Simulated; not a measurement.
# BaMn2Sb2: the cost of one run

Program: an electronic-structure code. Level of theory: DFT PBE, scalar-relativistic, plane waves, PAW. These are calculated values, not measurements.

### 1 Starting point

The structure is tetragonal, space group I4/mmm (No. 139). The conventional cell has a = 4.505 Å, b = 4.505 Å, c = 13.142 Å, α = 90.00°, β = 90.00°, γ = 90.00°. Around Ba (site symmetry 4/mmm) lie 8 Sb at 3.65 Å and 8 Mn at 3.98 Å. Mn (site symmetry -4m2) is surrounded by 4 Sb at 2.70 Å. Sb (site symmetry 4mm) has 4 Mn at 2.70 Å as nearest neighbours.

Structure file:

```cif
data_structure
_symmetry_space_group_name_H-M 'P 1'
_symmetry_Int_Tables_number 1
_cell_length_a 7.3026
_cell_length_b 7.3026
_cell_length_c 7.3026
_cell_angle_alpha 144.069
_cell_angle_beta 144.069
_cell_angle_gamma 51.724
_cell_volume 133.35
loop_
_atom_site_label
_atom_site_type_symbol
_atom_site_fract_x
_atom_site_fract_y
_atom_site_fract_z
_atom_site_occupancy
Ba1 Ba 0.00000 0.00000 0.00000 1
Mn1 Mn 0.75000 0.25000 0.50000 1
Mn2 Mn 0.25000 0.75000 0.50000 1
Sb1 Sb 0.36394 0.36394 0.00000 1
Sb2 Sb 0.63606 0.63606 0.00000 1
```

This cell comes from an earlier session at PBE: 26.670 Å³/atom at -0.02 GPa, on a 12×12×12 mesh.

### 2 Antiferromagnetic, in the cell as typed

File input.yaml:

```yaml
crystal:
  lattice:
    - [-2.2524087516, 2.2524087516, 6.5711977568]
    - [2.2524087516, -2.2524087516, 6.5711977568]
    - [2.2524087516, 2.2524087516, -6.5711977568]
  atoms:
    - { symbol: Ba, position: [0.0, 0.0, 0.0] }
    - { symbol: Mn, position: [0.75, 0.25, 0.5], spin: 3.5 }
    - { symbol: Mn, position: [0.25, 0.75, 0.5], spin: -3.5 }
    - { symbol: Sb, position: [0.3639376316, 0.3639376316, 0.0] }
    - { symbol: Sb, position: [0.6360623684, 0.6360623684, 0.0] }
basis:
  ecutwfc: 420
  ecutrho_ratio: 4
kpoints:
  mp_grid: { grid: [12, 12, 12] }
hamiltonian:
  xc: pbe
scf:
  occupations: { method: gaussian, width: 0.05 }
  lower_state_search: "off"
output:
  forces: true
  stress: true
  eigenvalues: true
  populations: true
magnetization:
  spin_polarized: true
```

Launch:

```console
$ dft run input.yaml --threads 4 --pin off --max-ram 10240MiB --backend cpu --events-out ev --progress --plain --runs-dir out
```

What time and memory should one allow on 4 threads of Arm Neoverse V1, shared host?

About 99 s, with a peak of 1.5 GiB.
